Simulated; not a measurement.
Write a Python script for the DFT code, driven from Python that makes a geometry optimisation of F3H2InO, SMILES [OH2+][In-]([F])([F])[F]. Level of theory: B3LYP, def2-SVP basis, multiplicity 1.

```xyz
7

O    -1.1449    0.6266    0.1081
In    0.5134   -0.3229   -0.2819
F     1.3898   -0.7307    1.4019
F     0.1825   -1.9828   -1.2339
F     1.6921    0.7908   -1.4137
H    -1.6848    0.1020    0.7246
H    -0.8869    1.4491    0.6491
```

Script `f3h2ino.py`:
```python
"""Relax the F3H2InO molecule."""

import itertools

import dft as az
from ase.data import atomic_numbers, covalent_radii
import numpy as np
import pandas as pd

geometry = (
    az.Crystal.molecule()
    .atom("O", [-1.1449, 0.6266, 0.1081])
    .atom("In", [0.5134, -0.3229, -0.2819])
    .atom("F", [1.3898, -0.7307, 1.4019])
    .atom("F", [0.1825, -1.9828, -1.2339])
    .atom("F", [1.6921, 0.7908, -1.4137])
    .atom("H", [-1.6848, 0.102, 0.7246])
    .atom("H", [-0.8869, 1.4491, 0.6491])
)

job = geometry.calculation()
job = job.basis(gaussian="def2-SVP")
job = job.functional("b3lyp")
symbols = [site.symbol for site in geometry.cartesian_sites]
start = np.array([site.position_ang for site in geometry.cartesian_sites], dtype=float)
def progress(event):
    if event["event"] == "relax_step":
        row = event["data"]
        print(f"step {row['step']:3d}  E = {row['lagrangian_ev']:.6f} eV  largest force component {row['allowed_force_max_ev_ang']:.4f} eV/A")


r = job.relax(force_tolerance=0.005).session().plan().execute(on_event=progress).report
end = np.array(r["positions_ang"])

for key in ("converged", "free_energy_ev", "reference_energy_ev", "n_frozen", "n_occupied", "n_virtual"):
    print(f"{key:22s} {r[key]}")

# pairs closer than 1.2 times the sum of covalent radii, before or after
radius = [covalent_radii[atomic_numbers[s]] for s in symbols]
span = lambda where, i, j: np.linalg.norm(where[i] - where[j])
bonded = [(i, j) for i, j in itertools.combinations(range(len(symbols)), 2) if min(span(start, i, j), span(end, i, j)) < 1.2 * (radius[i] + radius[j])]
print("pair        before    after (A)")
for i, j in bonded:
    print(f"{symbols[i]}{i}-{symbols[j]}{j}".ljust(10), f"{span(start, i, j):8.4f} {span(end, i, j):8.4f}")

charges = r["charge_distribution"]
table = pd.DataFrame({"atom": symbols, "mulliken": charges["mulliken_charges_e"], "lowdin": charges["lowdin_charges_e"]})
print(table.round(3).to_string())
print("dipole (e A):", np.round(charges["dipole_moment_e_ang"], 4) + 0.0)
with open("f3h2ino_opt.xyz", "w") as handle:
    handle.write(f"{len(symbols)}\nrelaxed F3H2InO\n")
    handle.writelines(f"{s:2s} {x:11.6f} {y:11.6f} {z:11.6f}\n" for s, (x, y, z) in zip(symbols, end))
```

Running `python f3h2ino.py` prints:
```text
step   1  E = -15398.924717 eV  largest force component 5.2175 eV/A
step   2  E = -15399.846609 eV  largest force component 1.8811 eV/A
step   3  E = -15400.015534 eV  largest force component 0.7182 eV/A
step   4  E = -15400.055865 eV  largest force component 0.2631 eV/A
step   5  E = -15400.061011 eV  largest force component 0.0427 eV/A
step   6  E = -15400.061374 eV  largest force component 0.0308 eV/A
step   7  E = -15400.062050 eV  largest force component 0.0264 eV/A
step   8  E = -15400.060194 eV  largest force component 0.2060 eV/A
step   9  E = -15400.062242 eV  largest force component 0.0164 eV/A
step  10  E = -15400.062745 eV  largest force component 0.0610 eV/A
step  11  E = -15400.055638 eV  largest force component 0.7528 eV/A
step  12  E = -15400.065586 eV  largest force component 0.0832 eV/A
step  13  E = -15400.068938 eV  largest force component 0.2392 eV/A
step  14  E = -15400.074856 eV  largest force component 0.4052 eV/A
step  15  E = -15400.096474 eV  largest force component 0.1408 eV/A
step  16  E = -15400.100507 eV  largest force component 0.1122 eV/A
step  17  E = -15400.100740 eV  largest force component 1.1704 eV/A
step  18  E = -15400.132047 eV  largest force component 0.1010 eV/A
step  19  E = -15400.134904 eV  largest force component 0.0592 eV/A
step  20  E = -15400.135564 eV  largest force component 0.0139 eV/A
step  21  E = -15400.135746 eV  largest force component 0.0072 eV/A
step  22  E = -15400.135819 eV  largest force component 0.0079 eV/A
step  23  E = -15400.135790 eV  largest force component 0.0187 eV/A
step  24  E = -15400.135830 eV  largest force component 0.0010 eV/A
step  25  E = -15400.135888 eV  largest force component 0.0105 eV/A
step  26  E = -15400.135984 eV  largest force component 0.0173 eV/A
step  27  E = -15400.136171 eV  largest force component 0.0402 eV/A
step  28  E = -15400.135922 eV  largest force component 0.2427 eV/A
step  29  E = -15400.136636 eV  largest force component 0.0339 eV/A
step  30  E = -15400.137211 eV  largest force component 0.2148 eV/A
step  31  E = -15400.138208 eV  largest force component 0.1319 eV/A
step  32  E = -15400.139045 eV  largest force component 0.1085 eV/A
step  33  E = -15400.140036 eV  largest force component 0.0213 eV/A
step  34  E = -15400.140182 eV  largest force component 0.0063 eV/A
step  35  E = -15400.140182 eV  largest force component 0.0049 eV/A
step  36  E = -15400.140190 eV  largest force component 0.0022 eV/A
step  37  E = -15400.140203 eV  largest force component 0.0045 eV/A
converged              True
free_energy_ev         -15400.140472755453
reference_energy_ev    -15400.140472755453
n_frozen               0
n_occupied             [29, 29]
n_virtual              [63, 63]
pair        before    after (A)
O0-In1       1.9503   2.2945
O0-H5        0.9730   0.9710
O0-H6        1.0177   0.9785
In1-F2       1.9415   1.9803
In1-F3       1.9419   1.9576
In1-F4       1.9775   1.9487
  atom  mulliken  lowdin
0    O    -0.231   0.310
1   In     1.083   0.084
2    F    -0.444  -0.159
3    F    -0.427  -0.141
4    F    -0.412  -0.122
5    H     0.217   0.025
6    H     0.214   0.004
dipole (e A): [-0.6907  0.1599  0.3237]
```

File `f3h2ino_opt.xyz` afterwards:
```text
7
relaxed F3H2InO
O    -1.032115    0.767572    0.261771
In    0.830629   -0.365899   -0.452574
F     1.141176   -0.214690    1.497420
F    -0.144885   -1.951992   -1.056584
F     1.891835    0.713353   -1.679966
H    -1.853634    0.256340    0.180015
H    -0.771805    0.727417    1.204118
```

Reading the output:
- These settings explore the input space; basis and method may be short of convergence.
- The end point is the stationary point reached from this start; no frequency run checks that it is a minimum, and the basis set is modest.
- def2 sets replace the cores of elements past krypton by effective core potentials.
- The Löwdin charges here are taken after orthogonalising the functions within each atom; they differ from plain Löwdin charges, and their signs can be unphysical.
- b3lyp holds the VWN-RPA fit, as in Gaussian; the form of ORCA and Turbomole is b3lyp5.
- The whole script took 2.9 min on 1 thread of Arm Neoverse V1, with other jobs on the host, peak memory 0.31 GiB.

(Lines on the test bed's own set-up are left out of the output.)
